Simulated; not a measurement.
# BaSm3O: from a guess to a relaxed structure, part 3 of 3

Aim: relax a trial structure of BaSm3O and see where it ends.

DFT PBE, scalar-relativistic, plane waves, PAW; 4f electrons in the core of a trivalent norm-conserving potential. Earlier steps stand in the parts before.

## Step 4: Full relaxation

The end of the coarse run is made exact in the group found at a tolerance of 0.06 Å and reduced to its primitive cell.

Contents of input.yaml:

```yaml
crystal:
  lattice:
    - [5.6548736581, 0.0, 0.0]
    - [0.0, 5.6548736581, 0.0]
    - [0.0, 0.0, 5.6548736581]
  atoms:
    - { symbol: Ba, position: [0.0, 0.0, 0.0] }
    - { symbol: Sm, position: [0.5, 0.0, 0.0] }
    - { symbol: Sm, position: [0.0, 0.5, 0.0] }
    - { symbol: Sm, position: [0.0, 0.0, 0.5] }
    - { symbol: O, position: [0.5, 0.5, 0.5] }
basis:
  ecutwfc: 690
kpoints:
  mp_grid: { grid: [8, 8, 8] }
hamiltonian:
  xc: pbe
  pseudopotentials:
    kind: paw
    paw: { Sm: "pseudopotentials/pbe/nc/lanthanide_3plus/Sm.nc.paw" }
scf:
  occupations: { method: gaussian, width: 0.1 }
output:
  forces: true
  stress: true
  eigenvalues: true
relax:
  adjacent_minimum: "off"
  f_tol: 0.01
  max_steps: 80
  cell: { stress_tol: 0.05 }
```

The run is started by

```
> dft run input.yaml --threads 1 --pin off --max-ram 2560MiB --backend cpu --events-out ev --progress --plain --runs-dir out
```

Output:

```text
Warning: RAYON_NUM_THREADS=1 ignored (pool sized by the plan → 1); use --threads N
Sm: read from a norm-conserving record beside PAW files; such a site has no one-centre terms, and under a hybrid no exact exchange with its core (scaled_semilocal), whatever hamiltonian.pseudopotentials.frozen_core_exchange says
Engine: dft, aarch64-unknown-linux-gnu
Pseudopotentials: kind: paw
Pseudopotential: Ba, paw, valence charge 10, recommended cutoff 420 eV (normal), Ba.paw
Pseudopotential: Sm, nc, valence charge 11, recommended cutoff 680.284656 eV (normal), <dir>
Pseudopotential: O, paw, valence charge 6, recommended cutoff 420 eV (normal), O.paw
Functional definition: PBE
  parameter kappa = 0.804
  parameter beta = 0.06672455060314922
  exchange = pbe_x(kappa = kappa, mu = beta*pi^2/3)
  correlation = pbe_c(beta = beta)
Crystal: 5 atoms, lattice volume = 180.829 Å³
Basis set: ecut = 690 eV, 7441 PW (Γ), exchange–correlation on 100×100×100 points (8 copies of the dense FFT grid, shifted against one another)
Bands: 30, of which v1, the nominal top of the filled ones, is band 25 counted from 1 (24 counted from 0)
Symmetry: 48 space group operations
Space group: Pm-3m (ITA 221), of the structure as read, at distance tolerance 5.7e-5 Å
k-points: 35 of 512
Non-local potential: Ba, projectors of the file, l = 0: 3, l = 1: 2, l = 2: 2, l = 3: 2
Non-local potential: Sm, projectors of the file, l = 0: 2, l = 1: 2, l = 2: 2, l = 3: 1
Non-local potential: O, projectors of the file, l = 0: 2, l = 1: 2, l = 2: 1
PAW form: soft (Blöchl's): semilocal exchange-correlation on the pseudo side does not see the compensation charge
PAW one-centre angular grid: Ba, 194 points (default); XC on 64 Gauss nodes
PAW one-centre angular grid: O, 110 points (default); XC on 64 Gauss nodes
Initial density: superposition of atomic densities (chi_scale 0.1, normalization cell), built separately for each of the 2 bonded fragments (scf.initial_density.interfragment_charge_transfer: auto; true builds it for the cell as a whole; a typed value also counts as a typed key of the start: scf.initial_density.chi_scale says what that changes, if anything)
Initial wavefunctions: pseudopotential atomic-orbital guess
Functional: x = pbe(κ = 0.804, μ = 0.2195149727645171), c = pbe(β = 0.06672455060314922)
SCF iter   1: F=—  HF=-9783.936889 eV  |F-HF|=—  |Δ(HF+E_count)|=         —  Δρ=8.26e-2  dr2=2.67e1  ethr=3.10e-3  ⟨swp⟩=7.6  Hψ=5542  notcnv=0
preconditioner: auto → Kerker (q_TF=auto, 2.195 Å⁻¹)  [metal: Δε(μ)=0.036 eV  Ē_g=2.702 eV  σ=0.100 eV  W_gap=0.20  n_scr=26 (ndim 8)  ℏωp=10.7 eV  f_vac=0.000  D(μ)=3.53/eV (n_scr^D=18)]
SCF iter   2: F=—  HF=-9782.775017 eV  |F-HF|=—  |Δ(HF+E_count)|=    1.16e0  Δρ=1.68e-1  dr2=9.36e1  ethr=3.10e-3  ⟨swp⟩=5.1  Hψ=2800  notcnv=0  defer=24  recentre
SCF iter   3: F=—  HF=-9780.468150 eV  |F-HF|=—  |Δ(HF+E_count)|=    2.31e0  Δρ=4.94e-2  dr2=1.11e1  ethr=3.10e-3  ⟨swp⟩=3.9  Hψ=2884  notcnv=0
SCF iter   4: F=—  HF=-9778.392773 eV  |F-HF|=—  |Δ(HF+E_count)|=    2.08e0  Δρ=3.13e-2  dr2=2.99e0  ethr=3.10e-3  ⟨swp⟩=5.0  Hψ=2938  notcnv=0
SCF iter   5: F=—  HF=-9778.163461 eV  |F-HF|=—  |Δ(HF+E_count)|=   2.29e-1  Δρ=3.82e-3  dr2=4.42e-2  ethr=3.10e-3  ⟨swp⟩=3.1  Hψ=1582  notcnv=0  defer=6
SCF iter   6: F=—  HF=-9778.163710 eV  |F-HF|=—  |Δ(HF+E_count)|=   2.49e-4  Δρ=2.81e-3  dr2=2.57e-2  ethr=9.03e-5  ⟨swp⟩=3.0  Hψ=2052  notcnv=0  defer=6
SCF iter   7: F=—  HF=-9778.163737 eV  |F-HF|=—  |Δ(HF+E_count)|=   2.77e-5  Δρ=1.25e-3  dr2=3.95e-3  ethr=5.25e-5  ⟨swp⟩=1.9  Hψ=1175  notcnv=0  defer=6
SCF iter   8: F=—  HF=-9778.163646 eV  |F-HF|=—  |Δ(HF+E_count)|=   9.14e-5  Δρ=7.45e-4  dr2=1.15e-3  ethr=8.07e-6  ⟨swp⟩=1.6  Hψ=1152  notcnv=0  defer=6
SCF iter   9: F=—  HF=-9778.163632 eV  |F-HF|=—  |Δ(HF+E_count)|=   1.37e-5  Δρ=1.07e-4  dr2=4.24e-5  ethr=2.36e-6  ⟨swp⟩=2.0  Hψ=1412  notcnv=0  defer=6
SCF iter  10: F=—  HF=-9778.163346 eV  |F-HF|=—  |Δ(HF+E_count)|=   2.86e-4  Δρ=3.03e-5  dr2=4.16e-6  ethr=8.65e-8  ⟨swp⟩=2.8  Hψ=1987  notcnv=0  defer=6
SCF iter  11: F=—  HF=-9778.163346 eV  |F-HF|=—  |Δ(HF+E_count)|=   8.51e-8  Δρ=1.53e-5  dr2=6.58e-7  ethr=8.49e-9  ⟨swp⟩=2.7  Hψ=1868  notcnv=0  defer=6
SCF iter  12: F=-9778.163346 eV  HF=-9778.163346 eV  |F-HF|=1.61e-8  |Δ(HF+E_count)|=   1.95e-7  Δρ=4.75e-6  dr2=4.71e-8  ethr=2.04e-10  ⟨swp⟩=9.1  Hψ=7194  notcnv=0
SCF 1 converged in 12 iterations: F = -9778.163346 eV  dr2 = 4.71e-8
relax step   1: F+E_penalty+E_count = -9778.16334562 eV  Δ(F+E_penalty+E_count) = +0.000e0 eV  max|allowed force component| = 2.068e-29 eV/Å  Δτ_max = 0.0000 Å  P = +0.636 GPa  Ω = 180.829 Å³  (12 SCF iters, dr2 threshold 1.00e-7 eV, accepted)
Crystal: 5 atoms, lattice volume = 184.626 Å³
Basis set: ecut = 690 eV, 7521 PW (Γ), exchange–correlation on 100×100×100 points (8 copies of the dense FFT grid, shifted against one another)
Initial density: handed on by an earlier stage of this run
Initial wavefunctions: those handed on with the density
iter 1 solved again at ethr=8.02e-4 eV; its pass at ethr=3.10e-3 eV (dr2=3.93e-1 eV) is discarded
SCF iter   1: F=—  HF=-9778.201440 eV  |F-HF|=—  |Δ(HF+E_count)|=         —  Δρ=1.05e-2  dr2=4.07e-1  ethr=8.02e-4  ⟨swp⟩=1.9  Hψ=5746  notcnv=0
preconditioner: auto → Kerker (q_TF=auto, 2.187 Å⁻¹)  [metal: Δε(μ)=0.017 eV  Ē_g=1.887 eV  σ=0.100 eV  W_gap=0.10  n_scr=26 (ndim 8)  ℏωp=10.6 eV  f_vac=0.000  D(μ)=7.20/eV (n_scr^D=56)]
SCF iter   2: F=—  HF=-9778.176533 eV  |F-HF|=—  |Δ(HF+E_count)|=   2.49e-2  Δρ=3.26e-3  dr2=5.29e-2  ethr=8.02e-4  ⟨swp⟩=1.9  Hψ=1131  notcnv=0
SCF iter   3: F=—  HF=-9778.172606 eV  |F-HF|=—  |Δ(HF+E_count)|=   3.93e-3  Δρ=8.23e-4  dr2=1.29e-3  ethr=1.08e-4  ⟨swp⟩=1.9  Hψ=1179  notcnv=0
SCF iter   4: F=—  HF=-9778.172477 eV  |F-HF|=—  |Δ(HF+E_count)|=   1.30e-4  Δρ=2.84e-4  dr2=4.30e-4  ethr=2.63e-6  ⟨swp⟩=2.6  Hψ=1781  notcnv=0
SCF iter   5: F=—  HF=-9778.172180 eV  |F-HF|=—  |Δ(HF+E_count)|=   2.96e-4  Δρ=1.87e-4  dr2=9.63e-5  ethr=8.77e-7  ⟨swp⟩=1.9  Hψ=1220  notcnv=0
SCF iter   6: F=—  HF=-9778.172180 eV  |F-HF|=—  |Δ(HF+E_count)|=   5.46e-7  Δρ=8.25e-5  dr2=2.05e-5  ethr=1.96e-7  ⟨swp⟩=1.8  Hψ=1193  notcnv=0
SCF iter   7: F=-9778.172180 eV  HF=-9778.172180 eV  |F-HF|=6.33e-9  |Δ(HF+E_count)|=   2.40e-7  Δρ=6.51e-6  dr2=7.35e-8  ethr=1.02e-9  ⟨swp⟩=9.2  Hψ=6921  notcnv=0
SCF 2 converged in 7 iterations: F = -9778.172180 eV  dr2 = 7.35e-8
relax step   2: F+E_penalty+E_count = -9778.17218001 eV  Δ(F+E_penalty+E_count) = -8.834e-3 eV  max|allowed force component| = 1.245e-29 eV/Å  Δτ_max = 0.0000 Å  P = +0.121 GPa  Ω = 184.626 Å³  energy of the carried Pulay correction = -4.918e-5 eV  (7 SCF iters, dr2 threshold 5.00e-7 eV, accepted)
Crystal: 5 atoms, lattice volume = 185.542 Å³
Basis set: ecut = 690 eV, 7689 PW (Γ), exchange–correlation on 100×100×100 points (8 copies of the dense FFT grid, shifted against one another)
iter 1 solved again at ethr=5.15e-5 eV; its pass at ethr=3.10e-3 eV (dr2=2.52e-2 eV) is discarded
SCF iter   1: F=—  HF=-9778.174455 eV  |F-HF|=—  |Δ(HF+E_count)|=         —  Δρ=2.61e-3  dr2=2.54e-2  ethr=5.15e-5  ⟨swp⟩=1.9  Hψ=5064  notcnv=0
preconditioner: auto → Kerker (q_TF=auto, 2.185 Å⁻¹)  [metal: Δε(μ)=0.010 eV  Ē_g=1.838 eV  σ=0.100 eV  W_gap=0.06  n_scr=26 (ndim 8)  ℏωp=10.6 eV  f_vac=0.000  D(μ)=7.23/eV (n_scr^D=56)]
SCF iter   2: F=—  HF=-9778.173042 eV  |F-HF|=—  |Δ(HF+E_count)|=   1.41e-3  Δρ=8.32e-4  dr2=3.28e-3  ethr=5.15e-5  ⟨swp⟩=1.9  Hψ=1110  notcnv=0
SCF iter   3: F=—  HF=-9778.172805 eV  |F-HF|=—  |Δ(HF+E_count)|=   2.37e-4  Δρ=1.51e-4  dr2=5.43e-5  ethr=6.70e-6  ⟨swp⟩=1.9  Hψ=1218  notcnv=0
SCF iter   4: F=—  HF=-9778.172842 eV  |F-HF|=—  |Δ(HF+E_count)|=   3.65e-5  Δρ=3.42e-5  dr2=5.98e-6  ethr=1.11e-7  ⟨swp⟩=2.7  Hψ=1784  notcnv=0
SCF iter   5: F=—  HF=-9778.172525 eV  |F-HF|=—  |Δ(HF+E_count)|=   3.16e-4  Δρ=1.97e-5  dr2=9.30e-7  ethr=1.22e-8  ⟨swp⟩=2.4  Hψ=1678  notcnv=0
SCF iter   6: F=-9778.172525 eV  HF=-9778.172525 eV  |F-HF|=6.32e-9  |Δ(HF+E_count)|=   7.59e-8  Δρ=3.39e-6  dr2=2.90e-8  ethr=7.49e-11  ⟨swp⟩=7.1  Hψ=6373  notcnv=0
SCF 3 converged in 6 iterations: F = -9778.172525 eV  dr2 = 2.90e-8
relax step   3: F+E_penalty+E_count = -9778.17252509 eV  Δ(F+E_penalty+E_count) = -3.451e-4 eV  max|allowed force component| = 4.370e-29 eV/Å  Δτ_max = 0.0000 Å  P = +0.004 GPa  Ω = 185.542 Å³  energy of the carried Pulay correction = -6.090e-5 eV  (6 SCF iters, dr2 threshold 3.67e-8 eV, accepted)
Initial wavefunctions: pseudopotential atomic-orbital guess (no wavefunctions were taken with the density)
iter 1 solved again at ethr=3.65e-6 eV; its pass at ethr=3.10e-3 eV (dr2=1.79e-3 eV) is discarded
SCF iter   1: F=—  HF=-9778.172847 eV  |F-HF|=—  |Δ(HF+E_count)|=         —  Δρ=3.24e-5  dr2=9.61e-8  ethr=3.65e-6  ⟨swp⟩=3.7  Hψ=8479  notcnv=0
eigensolver tolerance schedule: the retry pair's looser diagonalisation over-reported the residual by 18596.36 of it (diagonalisation noise at an unbounded share of the residual, at the tolerance the schedule requests for it); recorded, not acted on — ethr = c·dr2/N_el stays at c = 1.0e-1
preconditioner: auto → Kerker (q_TF=auto, 2.185 Å⁻¹)  [metal: Δε(μ)=0.009 eV  Ē_g=1.827 eV  σ=0.100 eV  W_gap=0.05  n_scr=26 (ndim 8)  ℏωp=10.6 eV  f_vac=0.000  D(μ)=7.24/eV (n_scr^D=56)]
SCF iter   2: F=—  HF=-9778.172608 eV  |F-HF|=—  |Δ(HF+E_count)|=   2.39e-4  Δρ=1.68e-5  dr2=7.06e-8  ethr=1.96e-10  ⟨swp⟩=4.9  Hψ=3626  notcnv=0
SCF iter   3: F=—  HF=-9778.172620 eV  |F-HF|=—  |Δ(HF+E_count)|=   1.15e-5  Δρ=6.94e-6  dr2=9.71e-9  ethr=1.44e-10  ⟨swp⟩=1.5  Hψ=1077  notcnv=0
SCF iter   4: F=—  HF=-9778.172622 eV  |F-HF|=—  |Δ(HF+E_count)|=   2.36e-6  Δρ=5.34e-7  dr2=9.35e-10  ethr=1.98e-11  ⟨swp⟩=2.0  Hψ=1437  notcnv=0
SCF iter   5: F=—  HF=-9778.172622 eV  |F-HF|=—  |Δ(HF+E_count)|=   3.64e-9  Δρ=1.16e-7  dr2=6.18e-11  ethr=1.91e-12  ⟨swp⟩=2.0  Hψ=1550  notcnv=0
SCF iter   6: F=-9778.172622 eV  HF=-9778.172622 eV  |F-HF|=0.00e0  |Δ(HF+E_count)|=  6.18e-11  Δρ=4.86e-8  dr2=6.69e-12  ethr=1.00e-12  ⟨swp⟩=6.4  Hψ=4434  notcnv=0
SCF 4 converged in 6 iterations: F = -9778.172622 eV  dr2 = 6.69e-12
relax step   4: F+E_penalty+E_count = -9778.17262188 eV  Δ(F+E_penalty+E_count) = -9.679e-5 eV  max|allowed force component| = 6.195e-29 eV/Å  Δτ_max = 0.0000 Å  P = +0.006 GPa  Ω = 185.542 Å³  stress off target by 6.33e-3 GPa  SCF on the basis re-selected at this cell (its energy is not comparable with the rows above)  (6 SCF iters)
basis re-selected at this cell: Δ(F+E_penalty+E_count) = -9.679e-5 eV, ΔP = +0.003 GPa vs the last step (what re-selecting the basis moved, of the pressure what is left beyond the Pulay correction that the steps carried, after the strain that the cell walked since its last selection, with what the two solves' SCF thresholds leave and, on support functions, any second-order correction that the steps lacked; it is no measure of the basis error at this ecutwfc). This SCF's stress stands 6.33e-3 GPa from its target on what of the cell is left free (relax.cell.stress_tol is 5.00e-2 GPa) and its largest allowed force component is 6.20e-29 eV/Å (relax.f_tol is 1.00e-2 eV/Å): within both
SCF converged after 6 iterations
Free energy (F): -9778.172622 eV
Harris-Foulkes:  -9778.172622 eV  (|F-HF|=0.00e0)
Internal energy: -9778.136437 eV  (E = F + TS)
E sigma→0 (E₀):  -9778.154529 eV
Entropy (-TS):   -0.036185 eV (-7.237 meV/atom)
Fermi energy:    7.081339 eV
--- Per-component energies (eV) ---
  E_band       = -468.572032
  E_kinetic    = 1123.416963
  E_local      = -2772.808942  (includes V_loc(G=0)·N_el)
  E_nonlocal   = 207.049503
  E_hartree    = 916.303894
  E_xc         = -1054.970085
  E_vxc        = -788.606060  (∫ρ·V_xc dr)
  E_paw        = -5383.451705  (= ΣΔE_a)
  E_vpaw       = -70.231571  (= ΣTr[D̂ρ^β])
  E_aug_tail   = 0.000247  (compensation charges beyond the density's cutoff)
  E_ewald      = -2813.676310
  E_smearing   = -0.036185  (= −TS)
  E_closure    = 0.000000  (closes the sum)
  Σ components = -9778.172622   (vs F -9778.172622, Δ=0.00e0)
--- Forces (eV/Å), atoms counted from 1 ---
  atom   1  Ba     0.00000000     0.00000000    -0.00000000
  atom   2  Sm     0.00000000    -0.00000000     0.00000000
  atom   3  Sm    -0.00000000     0.00000000    -0.00000000
  atom   4  Sm     0.00000000    -0.00000000    -0.00000000
  atom   5  O      0.00000000     0.00000000     0.00000000
  max |Σ_I F_I| component: 1.53e-28 eV/Å
--- Stress (GPa, compression-positive) ---
        0.006329       0.000000       0.000000
        0.000000       0.006329       0.000000
        0.000000       0.000000       0.006329
  P = ⅓ Tr σ = 0.0063 GPa (0.063 kbar)
--- Band table (eV; the first three rows and the last of 35) ---
  k-point 0: bands = ["-34.8383", "-34.8036", "-34.8036", "-20.5712", "-14.7322", "-14.7322", "-14.7322", "-14.1453", "-14.1453", "-14.1453", "-14.1381", "-14.1381", "-14.1381", "-8.2587", "-5.4040", "-5.4040", "-5.4040", "4.8666", "5.0722", "5.0722", "5.0722", "6.1279", "6.1279", "6.1279", "6.2133", "6.2133", "7.2173", "7.2173", "8.3422", "9.3823"]
  k-point 1: bands = ["-34.8371", "-34.8047", "-34.8036", "-20.5877", "-14.7290", "-14.7290", "-14.6659", "-14.1470", "-14.1470", "-14.1456", "-14.1396", "-14.1396", "-14.1396", "-8.2583", "-5.5624", "-5.4107", "-5.4107", "4.9216", "5.0859", "5.1668", "5.1668", "6.0910", "6.1372", "6.1372", "6.2555", "6.4469", "7.2671", "7.3419", "8.3728", "9.3002"]
  k-point 2: bands = ["-34.8337", "-34.8076", "-34.8036", "-20.6269", "-14.7212", "-14.7212", "-14.5001", "-14.1534", "-14.1534", "-14.1464", "-14.1447", "-14.1410", "-14.1410", "-8.2575", "-5.9338", "-5.4268", "-5.4268", "5.0072", "5.1198", "5.4035", "5.4035", "6.1597", "6.1959", "6.1959", "6.3534", "6.8300", "7.4283", "7.6654", "8.4319", "9.1152"]
  k-point 34: bands = ["-34.8140", "-34.8140", "-34.8140", "-20.8871", "-14.3571", "-14.3571", "-14.2582", "-14.2582", "-14.2582", "-14.0719", "-14.0719", "-14.0719", "-13.9249", "-8.2561", "-6.5370", "-6.5370", "-6.5370", "5.9036", "5.9036", "5.9036", "6.7932", "6.7932", "6.7932", "7.1377", "7.6783", "7.6783", "7.6783", "8.3035", "8.3035", "8.3035"]
--- Relaxed structure (3 steps of the walk, 3 accepted, 1 SCFs on fresh bases) ---
  F+E_penalty+E_count = -9778.17262188 eV   max|allowed force component| = 6.195e-29 eV/Å   (the final SCF, on the basis selected at the relaxed cell)
  cell:  # Å, volume = 185.5423 Å³
    - [5.7035815213085, -1.2538606408771066e-34, 1.2839532962581572e-34]
    - [-1.2538606408771066e-34, 5.7035815213085, -5.617295671129437e-35]
    - [1.2839532962581572e-34, -5.617295671129437e-35, 5.7035815213085]
  atoms:
    - { symbol: Ba, position: [1.4634244245125762e-37, -4.434619470352228e-38, 1.7738477875265443e-37] }
    - { symbol: Sm, position: [0.49999999999999994, -4.434619471900891e-38, -4.434619469009895e-38] }
    - { symbol: Sm, position: [-1.4190782299437951e-37, 0.49999999999999994, 1.3303858405997463e-37] }
    - { symbol: Sm, position: [2.1286173452125366e-37, -4.434619471900891e-38, 0.49999999999999994] }
    - { symbol: O, position: [0.49999999999999994, 0.49999999999999994, 0.49999999999999994] }
```

Wall time 2 min (1 thread of Arm Neoverse V1, shared host); peak memory 0.66 GiB.

Step by step:

```csv
step,E - E(step 1) (eV/cell),largest force component (eV/Å),pressure (GPa),volume (Å³)
1,0.0000,0.0000,0.64,180.83
2,-0.0088,0.0000,0.12,184.63
3,-0.0092,0.0000,0.00,185.54
4,-0.0093,0.0000,0.01,185.54
```

Step 1 is the start. Step 4 repeats the geometry before it on a plane-wave basis chosen anew for that cell, so its energy need not be comparable with the rows above.

|  | before | after | change |
| --- | --- | --- | --- |
| a (Å) | 5.655 | 5.704 | +0.9 % |
| b (Å) | 5.655 | 5.704 | +0.9 % |
| c (Å) | 5.655 | 5.704 | +0.9 % |
| volume (Å³/atom) | 36.17 | 37.11 | +2.6 % |
| shortest distance (Å) | 2.827 | 2.852 | +0.9 % |
| space group (0.01 Å) | Pm-3m | Pm-3m | same |

Forces and stress were held to the start's 48 operations: a distortion of lower symmetry was not tested.

## Step 5: Outcome

The summary covers parts 1 to 3. Changes of volume or cell count from the first structure of part 1.

| quantity | value |
| --- | --- |
| symmetry at the end (tolerance 0.05 Å) | space group Pm-3m (No. 221) |
| conventional cell | a = 5.704 Å, b = 5.704 Å, c = 5.704 Å, α = 90.00°, β = 90.00°, γ = 90.00° |
| volume | 37.11 Å³/atom |
| energy over the elements (uncorrected; H, N, O, F and Cl as molecules) | +1.41 eV/atom |
| gap on the mesh | none (metal) |

**Reading.** The space group Pm-3m (No. 221) is kept, and the volume per atom grows by 37.2 % from the first guess. With a positive formation energy it can't be a ground state. No finished test with a distortion of lower symmetry is shown, so the end may be a saddle point. Spin-orbit coupling is left out for Sm. Spin polarisation is off in the runs that give these values; a magnetic solution could lie lower. The lanthanide's 4f electrons sit in the core of its potential, so it is trivalent by construction and shows no f bands or moments.
